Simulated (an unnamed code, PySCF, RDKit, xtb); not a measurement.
**CH4AlF2N: a search for the lowest isomer**

Task: start from the formula CH4AlF2N, draw up candidate structures, narrow them down in stages, and characterise the one that lies lowest at 400 K.

Plan: many cheap relaxations first (GFN2-xTB), then density-functional screening, relaxation at PBE0-D3(BJ)/def2-SVP, vibrations and a final energy. The numbers are computed, not measured.

7 further runs of the same task are left out: 7 set aside as unsound or not needed.

**1. Drawing up candidates**

A program enumerates the bonding patterns with one Lewis structure each (two rings at most, one unusual centre or charged pair), with their diastereomers. O–O, O–halogen and N–halogen bonds and N–N–N chains are not drawn. That gives 22 candidates.

c150 F[CH-][NH2+][AlH][F]; c167 F[C@H]1[NH2+][Al@@H-]1[F]; c227 [NH2][AlH][CH](F)F; c287 F[C@@H]1[NH2+][Al@@H-]1[F]; c394 [NH3+][CH-][Al]([F])[F]; c419 C=[NH+][AlH-]([F])[F]; c453 FC(F)=[NH+][AlH3-]; c458 N[C](F)(F)[AlH2]; c475 [F][Al-]1([F])[CH2][NH2+]1; c678 FC[NH][AlH][F]; c724 [NH3+][C-](F)[AlH][F]; c731 FC(F)[NH][AlH2]; c738 C[NH][Al]([F])[F]; c747 N[CH2][Al]([F])[F]; c767 F[C-](F)[NH2+][AlH2]; c770 F[C]1(F)[NH2+][AlH2-]1; c887 [CH2+][Al-]([NH2])([F])[F]; c891 F/C=[NH+]\[AlH2-][F]; c899 F/C=[NH+]/[AlH2-][F]; c925 N[C@H](F)[AlH][F]; c938 [NH2][Al]([F])[CH2]F; c966 [CH2-][NH2+][Al]([F])[F].

Candidates are built by distance geometry, with a force field where one applies, in up to four conformers (letters a to d). 3 starts with atoms placed at random are added, to find patterns that the rules miss.

**Question.** With final energies at CCSD(T)/def2-SVP + MP2/def2-TZVPP - MP2/def2-SVP, which structure will this search put lowest in free energy, and by what margin?

| quantity | value |
| --- | --- |
| lowest structure found | C[NH][Al]([F])[F], singlet, Cs |
| next finalist | C=[NH+][AlH-]([F])[F], singlet, 12.4 kcal/mol higher in G |
| share at equilibrium, among the finalists | 100.0 % |
| harmonic wavenumbers, lowest and highest (PBE0-D3(BJ)/def2-SVP) | 109 and 3630 cm⁻¹ |
| rotational constants, same geometry | 0.2067, 0.08845, 0.06267 cm⁻¹ |
| dipole moment (PBE0/def2-TZVPD) | 2.59 D |
| HOMO energy (PBE0/def2-TZVPD) | -7.32 eV |
| LUMO energy (PBE0/def2-TZVPD) | -0.98 eV |
| HOMO–LUMO gap (PBE0/def2-TZVPD) | 6.34 eV |
| lowest excitation (TD-PBE0/def2-SVPD) | 5.13 eV (f = 0.033) |
| strongest of the states computed, same level | 6.88 eV (f = 0.124) |
| lowest triplet excitation, same level, Tamm-Dancoff | 4.75 eV |
| vertical ionisation energy | 9.59 eV |
| vertical electron affinity | -0.25 eV (unbound: the value depends on the basis) |
| vertical triplet less singlet | +4.77 eV |

The search ends on `C[NH][Al]([F])[F]`. The margin of 12.4 kcal/mol over the next finalist is beyond the usual error of the last level; it says nothing of structures that weren't ranked. GFN2-xTB, HF/STO-3G, r2SCAN-D4/def2-SVP, PBE0-D3(BJ)/def2-SVP, HF/def2-SVP and MP2/def2-SVP already put its bonding pattern lowest among the structures in one piece. Lowest found is not proven lowest: the search is finite, and each finalist counts with one conformer. Patterns outside the rules of the enumeration were met only by chance. The lowest isomer need not be the one that is made and kept in a bottle, which depends on barriers.
